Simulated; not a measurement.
# RbPbCl3: the cost of one run

Program: an electronic-structure code. Level of theory: DFT PBEsol, scalar-relativistic, plane waves, PAW. These are calculated values, not measurements.

## (1) The system as given

Symmetry: Pm-3m, No. 221, cubic system. The conventional cell has a = 5.723 Å, b = 5.723 Å, c = 5.723 Å, α = 90.00°, β = 90.00°, γ = 90.00°. Rb (site symmetry m-3m) has 12 Cl at 4.05 Å as nearest neighbours. Pb (site symmetry m-3m) has 6 Cl at 2.86 Å as nearest neighbours. Cl (site symmetry 4/mmm) has 2 Pb at 2.86 Å and 4 Rb at 4.05 Å as nearest neighbours.

Structure file:

```xyz
5
Lattice="5.7231 0.0000 0.0000 0.0000 5.7231 0.0000 0.0000 0.0000 5.7231" Properties=species:S:1:pos:R:3 pbc="T T T"
Rb    2.8615    2.8615    2.8615
Pb    0.0000    0.0000    0.0000
Cl    2.8615    0.0000    0.0000
Cl    0.0000    2.8615    0.0000
Cl    0.0000    0.0000    2.8615
```

Source of the structure: the Materials Project (structure only).

## (2) Quick check of gap, pressure and forces

Input file input.yaml:

```yaml
crystal:
  lattice:
    - [5.723076, 0.0, 0.0]
    - [0.0, 5.723076, 0.0]
    - [0.0, 0.0, 5.723076]
  atoms:
    - { symbol: Rb, position: [0.5, 0.5, 0.5] }
    - { symbol: Pb, position: [0.0, 0.0, 0.0] }
    - { symbol: Cl, position: [0.5, 0.0, 0.0] }
    - { symbol: Cl, position: [0.0, 0.5, 0.0] }
    - { symbol: Cl, position: [0.0, 0.0, 0.5] }
basis:
  ecutwfc: 420
kpoints:
  mp_grid: { grid: [4, 4, 4] }
hamiltonian:
  xc: pbesol
scf:
  occupations: { method: gaussian, width: 0.1 }
output:
  forces: true
  stress: true
  eigenvalues: true
```

Started as:

```
dft run input.yaml --threads 1 --pin off --max-ram 1228MiB --backend cpu --events-out ev --progress --plain --runs-dir out
```

**Question.** How long does this run take on 1 thread of an x86-64 CPU, shared host, and how much memory does it need?

About 3.9 s, with a peak of 0.46 GiB.
